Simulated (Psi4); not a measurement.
# wB97X/def2-TZVPPD (core potential) run of SnTe (SMILES [Sn][Te])

Aim: the vertical electron affinity of SnTe at wB97X/def2-TZVPPD (core potential), from 2 runs. 

Program for the calculation: Psi4 1.11.

2 further runs of the same task are left out: 2 set aside as unsound or not needed.

## 1. The molecule

The species is SnTe (2 atoms), meant as a singlet with charge 0. As SMILES, `[Sn][Te]`. Geometry: relaxed at PBE0-D4/def2-TZVP.

Bond lengths: Sn1–Te2 2.518 Å.

## 2. Energy and forces at wB97X/def2-TZVPPD (core potential)

Contents of input.json:

```json
{
 "schema_name": "qcschema_input",
 "schema_version": 1,
 "molecule": {
  "schema_name": "qcschema_molecule",
  "schema_version": 2,
  "symbols": ["Sn", "Te"],
  "geometry": [0.0, 0.0, 0.01783901, 0.0, 0.0, 4.77596153],
  "molecular_charge": 0,
  "molecular_multiplicity": 1,
  "fix_symmetry": "c1",
  "fix_com": true,
  "fix_orientation": true
 },
 "driver": "gradient",
 "model": {
  "method": "wb97x",
  "basis": "def2-TZVPPD"
 },
 "keywords": {
  "puream": true,
  "e_convergence": 1e-09,
  "d_convergence": 1e-08,
  "scf_type": "pk",
  "dft_radial_points": 99,
  "dft_spherical_points": 590,
  "scf_properties": ["MAYER_INDICES", "MULLIKEN_CHARGES", "QUADRUPOLE"]
 }
}
```

The run is started by

```bash
psi4 --qcschema input.json -n 1 --memory 2200MB
```

stdout:

```text
[...]
    !!!  WARNING: ECP capability is in beta. Please check occupations closely.  !!!
[...]
  Running in c1 symmetry.
[...]
  Nuclear repulsion =  110.968138752341346
[...]
  Multiplicity = 1
[...]
  Nalpha       = 23
  Nbeta        = 23
[...]
    Number of basis functions: 115
[...]
   @RKS iter   1:  -481.53243436198028   -2.35510e+00   1.14682e-02 DIIS/ADIIS
[...]
   @RKS iter  15:  -482.46067124989264   -1.29603e-11   6.46066e-09 DIIS
[...]
    Orbital Energies [Eh]
    ---------------------
    Doubly Occupied:
       1A     -6.342003     2A     -5.226199     3A     -4.480024
       4A     -4.479791     5A     -4.479790     6A     -3.576956
       7A     -3.576956     8A     -3.567152     9A     -1.684002
      10A     -1.682529    11A     -1.682529    12A     -1.682066
      13A     -1.682065    14A     -1.162269    15A     -1.162269
      16A     -1.155167    17A     -1.154634    18A     -1.154634
      19A     -0.725237    20A     -0.527940    21A     -0.328787
      22A     -0.316112    23A     -0.316112
[...]
  @RKS Final Energy:  -482.46067124989264
   => Energetics <=
    Nuclear Repulsion Energy =            110.9681387523413463
    One-Electron Energy =               -1065.3380971320682420
    Two-Electron Energy =                 498.8948251526923627
    DFT Exchange-Correlation Energy =     -26.9855380228581261
    Empirical Dispersion Energy =           0.0000000000000000
    VV10 Nonlocal Energy =                  0.0000000000000000
    Total Energy =                       -482.4606712498926413
[...]
 Multipole Moments:
 ------------------------------------------------------------------------------------
     Multipole            Electronic (a.u.)      Nuclear  (a.u.)        Total (a.u.)
 ------------------------------------------------------------------------------------
 L = 1.  Multiply by 2.5417464519 to convert [e a0] to [Debye]
 Dipole X            :         -0.0000000            0.0000000           -0.0000000
 Dipole Y            :          0.0000000            0.0000000            0.0000000
 Dipole Z            :       -116.0956843          115.0155349           -1.0801494
 Magnitude           :                                                    1.0801494
 L = 2.  Multiply by 1.3450342976 to convert [e a0^2] to [Debye ang]
 Quadrupole XX       :        -38.2025196            0.0000000          -38.2025196
 Quadrupole XY       :          0.0000002            0.0000000            0.0000002
[...]
  Mulliken Charges: (a.u.)
   Center  Symbol    Alpha    Beta     Spin     Total
       1    SN    10.82706 10.82706  0.00000  0.34588
       2    TE    12.17294 12.17294  0.00000 -0.34588
   Total alpha = 23.00000, Total beta = 23.00000, Total charge =  0.00000
  Mayer Bond Indices:
[...]
  -Total Gradient:
     Atom            X                  Y                   Z
    ------   -----------------  -----------------  -----------------
       1        0.000000000307     0.000000002328    -0.008852979848
       2       -0.000000000372    -0.000000002508     0.007860238727
[...]
```

The result, in JSON:

```text
{
 "driver": "gradient",
 "model": {
  "method": "wb97x",
  "basis": "def2-TZVPPD"
 },
 "success": true,
 "return_result": [3.073883996919941e-10, 2.328466132644553e-09, -0.008852979847803921, -3.7225139883920174e-10, -2.5080106086232488e-09, 0.007860238727023017],
 "properties": {
  "calcinfo_nbasis": 115,
  "calcinfo_nmo": 115,
  "calcinfo_nalpha": 23,
  "calcinfo_nbeta": 23,
  "calcinfo_natom": 2,
  "nuclear_repulsion_energy": 110.96813875234135,
  "return_energy": -482.46067124989264,
  "return_gradient": [3.073883996919941e-10, 2.328466132644553e-09, -0.008852979847803921, -3.7225139883920174e-10, -2.5080106086232488e-09, 0.007860238727023017],
  "scf_one_electron_energy": -1065.3380971320682,
  "scf_two_electron_energy": 498.89482515269236,
  "scf_xc_energy": -26.985538022858126,
  "scf_dipole_moment": [-4.622355898029369e-09, 1.4544824348980455e-08, -1.0801493587355964],
  "scf_total_energy": -482.46067124989264,
  "scf_total_gradient": [3.073883996919941e-10, 2.328466132644553e-09, -0.008852979847803921, -3.7225139883920174e-10, -2.5080106086232488e-09, 0.007860238727023017],
  "scf_iterations": 15
 }
}
```

It took 45 s on 1 thread of AMD EPYC 7R43 (Zen 3), shared host; peak memory 0.86 GiB.

## 3. The doublet anion at the same level

Contents of calc.in:

```
memory 2.2 GB

molecule system {
  -1 2
  Sn
  Te 1 R2

  R2 = 2.51789
  units angstrom
  symmetry c1
  no_reorient
  no_com
}

set globals {
  reference            uks
  puream               true
  e_convergence        1e-09
  d_convergence        1e-08
  scf_type             pk
  dft_radial_points    99
  dft_spherical_points 590
  maxiter              100
}

E, wfn = gradient("wb97x/def2-TZVPPD", return_wfn=True)
oeprop(wfn, "LOWDIN_CHARGES", "QUADRUPOLE", "WIBERG_LOWDIN_INDICES", title="WB97X")
print_variables()
```

The run is started by

```bash
psi4 -n 1 calc.in calc.out
```

calc.out, shortened:

```text
[...]
    !!!  WARNING: ECP capability is in beta. Please check occupations closely.  !!!
[...]
  Running in c1 symmetry.
[...]
  Nuclear repulsion =  110.968138891595743
[...]
  Multiplicity = 2
[...]
  Nalpha       = 24
  Nbeta        = 23
[...]
    Number of basis functions: 115
[...]
   @UKS iter   1:  -481.37756127914429   -2.18296e+00   1.23864e-02 DIIS/ADIIS
[...]
   @UKS iter  19:  -482.49838660498665   -1.44382e-11   5.77439e-09 DIIS
[...]
   @S^2 Observed:                7.560276239E-01
[...]
  @UKS Final Energy:  -482.49838660498665
   => Energetics <=
    Nuclear Repulsion Energy =            110.9681388915957427
    One-Electron Energy =               -1074.5850929025741607
    Two-Electron Energy =                 508.1780766229643973
    DFT Exchange-Correlation Energy =     -27.0595092169727067
    Empirical Dispersion Energy =           0.0000000000000000
    VV10 Nonlocal Energy =                  0.0000000000000000
    Total Energy =                       -482.4983866049866492
[...]
  -Total Gradient:
     Atom            X                  Y                   Z
    ------   -----------------  -----------------  -----------------
       1       -0.000000001301    -0.000000010742     0.027479563527
       2        0.000000001705     0.000000012697    -0.028468193359
[...]
 Multipole Moments:
 ------------------------------------------------------------------------------------
     Multipole            Electronic (a.u.)      Nuclear  (a.u.)        Total (a.u.)
 ------------------------------------------------------------------------------------
 L = 1.  Multiply by 2.5417464519 to convert [e a0] to [Debye]
 Dipole X            :          0.0000003            0.0000000            0.0000003
 Dipole Y            :          0.0000013            0.0000000            0.0000013
 Dipole Z            :         -0.6446944            0.3755312           -0.2691632
 Magnitude           :                                                    0.2691632
 L = 2.  Multiply by 1.3450342976 to convert [e a0^2] to [Debye ang]
 Quadrupole XX       :        -43.7023793            0.0000000          -43.7023793
 Quadrupole XY       :         -1.3842704            0.0000000           -1.3842704
[...]
```

Run time: 89 s. Hardware: 1 thread of AMD EPYC 7R43 (Zen 3), shared host; peak memory 0.86 GiB.

## 4. Summary of results

Level: wB97X/def2-TZVPPD (core potential).

| quantity | value |
| --- | --- |
| singlet SnTe: total energy | -482.46067 Eh |
| singlet SnTe: dipole moment | 2.75 D |
| singlet SnTe: HOMO energy | -8.60 eV |
| singlet SnTe: LUMO energy | -0.96 eV |
| singlet SnTe: HOMO–LUMO gap | 7.65 eV |
| singlet SnTe: largest force on an atom | 0.455 eV/Å |
| doublet anion: total energy | -482.49839 Eh |
| doublet anion: HOMO energy (highest over α and β) | -1.18 eV |
| doublet anion: LUMO energy (lowest over α and β) | 3.78 eV |
| doublet anion: ⟨S²⟩ | 0.756 |
| doublet anion: largest force on an atom | 1.464 eV/Å |
| vertical electron affinity (to the doublet anion) | 1.026 eV |

At fixed nuclei the extra electron is bound by 1.03 eV (99 kJ/mol). The largest force (singlet SnTe) is 0.46 eV/Å: the shape isn't a stationary point for this species at this level.
